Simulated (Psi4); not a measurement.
# SnNH5 (SMILES [NH2][SnH3]): FNO-CCSD(T)/LANL2DZ (density fitting, core potential, density fitting for correlation, Cartesian functions)

Aim: the energy change on altering one bond length of SnNH5 at FNO-CCSD(T)/LANL2DZ (density fitting, core potential, density fitting for correlation, Cartesian functions), from 2 runs. 

The calculation is run with Psi4 1.11.

5 further runs of the same task are left out: 1 that didn't finish, 4 set aside as unsound or not needed.

### 1 The structure to begin with

SnNH5: 7 atoms, total charge 0, spin state singlet. SMILES: `[NH2][SnH3]`. The shape is that of a PBE0-D4/def2-TZVP optimisation.

Bond lengths: N1–Sn2 2.032 Å, N1–H3 1.012 Å, N1–H4 1.012 Å, Sn2–H5 1.704 Å, Sn2–H6 1.704 Å, Sn2–H7 1.717 Å. Angles: N1–Sn2–H5 105.9°, N1–Sn2–H6 105.9°, N1–Sn2–H7 113.4°, Sn2–N1–H3 112.9°, Sn2–N1–H4 112.9°, H5–Sn2–H6 112.1°, H5–Sn2–H7 109.7°, H6–Sn2–H7 109.7°, H3–N1–H4 107.1°.

### 2 A single-point energy at FNO-CCSD(T)/LANL2DZ (density fitting, core potential, density fitting for correlation, Cartesian functions)

File h5nsn.xyz:

```xyz
7
H5NSn
N     -0.499600    -1.183300     0.116600
Sn     0.136800     0.730400    -0.135600
H     -0.001800    -1.844500    -0.466500
H     -0.413700    -1.504900     1.072700
H     -0.115800     1.092800    -1.781700
H     -0.836300     1.684400     0.888000
H      1.791700     0.957100     0.260900
```

File calc.py:

```python
import psi4

psi4.set_memory('1600 MB')
psi4.set_num_threads(1)
psi4.core.set_output_file('run.log', False)

with open('h5nsn.xyz') as f:
    atoms = ''.join(f.readlines()[2:])
molecule = psi4.geometry('0 1\n' + atoms + 'no_reorient\nno_com')

options = {'basis': 'LANL2DZ', 'reference': 'rhf', 'scf_type': 'df', 'num_frozen_docc': 0, 'cc_type': 'df'}
psi4.set_options(options)

e = psi4.energy("fno-ccsd(t)", molecule=molecule)
print('E =', round(e, 9))
```

Launch:

```
$ python calc.py
```

run.log:

```text
[...]
    !!!  WARNING: ECP capability is in beta. Please check occupations closely.  !!!
[...]
  Running in c1 symmetry.
[...]
  Nuclear repulsion =   25.415165604356787
[...]
  Multiplicity = 1
[...]
  Nalpha       = 8
  Nbeta        = 8
[...]
    Number of basis functions: 27
[...]
   @DF-RHF iter   1:   -60.44613656276972   -9.89172e-01   1.67263e-02 ADIIS/DIIS
[...]
   @DF-RHF iter  10:   -60.55741450739615   -2.79954e-12   9.06525e-09 DIIS
[...]
    Orbital Energies [Eh]
    ---------------------
    Doubly Occupied:
       1A    -15.528702     2A     -1.111998     3A     -0.673984
       4A     -0.630573     5A     -0.502469     6A     -0.455786
       7A     -0.452432     8A     -0.386805
[...]
  @DF-RHF Final Energy:   -60.55741450739615
   => Energetics <=
    Nuclear Repulsion Energy =             25.4151656043567868
    One-Electron Energy =                -132.4596626238160866
    Two-Electron Energy =                  46.4870825120631466
    Total Energy =                        -60.5574145073961532
[...]
 Multipole Moments:
 ------------------------------------------------------------------------------------
     Multipole            Electronic (a.u.)      Nuclear  (a.u.)        Total (a.u.)
 ------------------------------------------------------------------------------------
 L = 1.  Multiply by 2.5417464519 to convert [e a0] to [Debye]
 Dipole X            :          5.4800017           -4.7732592            0.7067424
 Dipole Y            :          9.4287755           -9.4044110            0.0243645
 Dipole Z            :         -0.2834819            0.4671403            0.1836584
 Magnitude           :                                                    0.7306223
[...]
      * MP2 total energy:                   -60.722803831184
[...]
      * CCSD total energy:                  -60.748813910133
[...]
      * CCSD(T) total energy                 -60.751709422123
[...]
```

The script printed:

```text
E = -60.751709422
```

It took 2.9 s on 1 thread of Intel Xeon at 2.60GHz (Ice Lake), shared host; peak memory 0.21 GiB.

### 3 The distorted shape, same level

File job.json:

```json
{
  "schema_name": "qcschema_input",
  "schema_version": 1,
  "molecule": {
    "schema_name": "qcschema_molecule",
    "schema_version": 2,
    "symbols": ["N", "Sn", "H", "H", "H", "H", "H"],
    "geometry": [-1.56952526, -2.32178744, 0.07049812, -0.36690356, 1.29458145, -0.40609081, -0.6288196, -3.57127435, -1.03140118, -1.40719779, -2.92952336, 1.87726527, -0.84424837, 1.9794182, -3.51676898, -2.20579605, 3.09738017, 1.52823286, 3.3858223, 1.80865687, 0.49302955],
    "molecular_charge": 0,
    "molecular_multiplicity": 1,
    "fix_com": true,
    "fix_orientation": true
  },
  "driver": "energy",
  "model": {
    "method": "fno-ccsd(t)",
    "basis": "LANL2DZ"
  },
  "keywords": {
    "reference": "rhf",
    "scf_type": "df",
    "num_frozen_docc": 0,
    "cc_type": "df"
  }
}
```

Launch:

```
$ psi4 --qcschema job.json -n 1 --memory 1600MB
```

stdout:

```text
[...]
    !!!  WARNING: ECP capability is in beta. Please check occupations closely.  !!!
[...]
  Running in c1 symmetry.
[...]
  Nuclear repulsion =   25.056794781556246
[...]
  Multiplicity = 1
[...]
  Nalpha       = 8
  Nbeta        = 8
[...]
    Number of basis functions: 27
[...]
   @DF-RHF iter   1:   -60.42492029327003   -9.96116e-01   1.66296e-02 DIIS/ADIIS
[...]
   @DF-RHF iter  11:   -60.53554507505928   -2.27374e-13   1.82811e-09 DIIS
[...]
    Orbital Energies [Eh]
    ---------------------
    Doubly Occupied:
       1A    -15.536897     2A     -1.118738     3A     -0.666118
       4A     -0.637194     5A     -0.498123     6A     -0.458557
       7A     -0.438247     8A     -0.378822
[...]
  @DF-RHF Final Energy:   -60.53554507505928
   => Energetics <=
    Nuclear Repulsion Energy =             25.0567947815562455
    One-Electron Energy =                -131.7192866731223546
    Two-Electron Energy =                  46.1269468165068304
    Total Energy =                        -60.5355450750592752
[...]
 Multipole Moments:
 ------------------------------------------------------------------------------------
     Multipole            Electronic (a.u.)      Nuclear  (a.u.)        Total (a.u.)
 ------------------------------------------------------------------------------------
 L = 1.  Multiply by 2.5417464519 to convert [e a0] to [Debye]
 Dipole X            :         14.5871023          -14.1545306            0.4325717
 Dipole Y            :         10.6486089          -10.6895288           -0.0409198
 Dipole Z            :          1.9046599           -1.7805189            0.1241411
 Magnitude           :                                                    0.4518890
[...]
      * MP2 total energy:                   -60.704580501631
[...]
      * CCSD total energy:                  -60.733316459042
[...]
      * CCSD(T) total energy                 -60.736623165501
[...]
```

The result, in JSON:

```text
{
 "driver": "energy",
 "model": {
  "method": "fno-ccsd(t)",
  "basis": "LANL2DZ"
 },
 "success": true,
 "return_result": -60.736623165501065,
 "properties": {
  "calcinfo_nbasis": 27,
  "calcinfo_nmo": 27,
  "calcinfo_nalpha": 8,
  "calcinfo_nbeta": 8,
  "calcinfo_natom": 7,
  "nuclear_repulsion_energy": 25.056794781556246,
  "return_energy": -60.736623165501065,
  "scf_one_electron_energy": -131.71928667312235,
  "scf_two_electron_energy": 46.12694681650683,
  "scf_dipole_moment": [0.4325717048286961, -0.040919806482158094, 0.12414105007637533],
  "scf_total_energy": -60.535545075059275,
  "scf_iterations": 11,
  "mp2_same_spin_correlation_energy": -0.030615738005097613,
  "mp2_opposite_spin_correlation_energy": -0.13841968856644585,
  "mp2_singles_energy": 0.0,
  "mp2_doubles_energy": -0.16903542657154347,
  "mp2_correlation_energy": -0.16903542657154347,
  "mp2_total_energy": -60.704580501630815,
  "ccsd_same_spin_correlation_energy": -0.024871098370741803,
  "ccsd_opposite_spin_correlation_energy": -0.17290028561187887,
  "ccsd_singles_energy": 0.0,
  "ccsd_doubles_energy": -0.19777138398262067,
  "ccsd_correlation_energy": -0.19777138398262067,
  "ccsd_total_energy": -60.733316459041895,
  "ccsd_iterations": 15,
  "ccsd_prt_pr_correlation_energy": -0.2010780904417906,
  "ccsd_prt_pr_total_energy": -60.736623165501065
 }
}
```

Run time: 2.9 s. Hardware: 1 thread of Intel Xeon at 2.60GHz (Ice Lake), shared host; peak memory 0.22 GiB.

### 4 What came out

Level: FNO-CCSD(T)/LANL2DZ (density fitting, core potential, density fitting for correlation, Cartesian functions).

| quantity | value |
| --- | --- |
| first shape: total energy | -60.75171 Eh |
| first shape: HOMO energy (Hartree–Fock orbitals) | -10.53 eV |
| first shape: LUMO energy (Hartree–Fock orbitals) | 2.80 eV |
| first shape: HOMO–LUMO gap (Hartree–Fock orbitals) | 13.33 eV |
| first shape: correlation energy | -194.3 mEh |
| first shape: (T) correction | -2.90 mEh |
| first shape: T1 diagnostic | 0.010 |
| distorted shape: total energy | -60.73662 Eh |
| distorted shape: HOMO energy (Hartree–Fock orbitals) | -10.31 eV |
| distorted shape: LUMO energy (Hartree–Fock orbitals) | 2.70 eV |
| distorted shape: HOMO–LUMO gap (Hartree–Fock orbitals) | 13.01 eV |
| distorted shape: correlation energy | -201.1 mEh |
| distorted shape: (T) correction | -3.31 mEh |
| distorted shape: T1 diagnostic | 0.011 |
| energy change with the Sn2–H7 bond stretched from 1.717 to 2.060 Å | 0.411 eV |

With the Sn2–H7 bond stretched from 1.717 to 2.060 Å the energy rises by 0.41 eV (39.6 kJ/mol). The first shape isn't relaxed at this level, so the change isn't measured from a minimum. The triples (first shape) make up 1.5 % of the correlation energy. The triples (distorted shape) make up 1.6 % of the correlation energy.
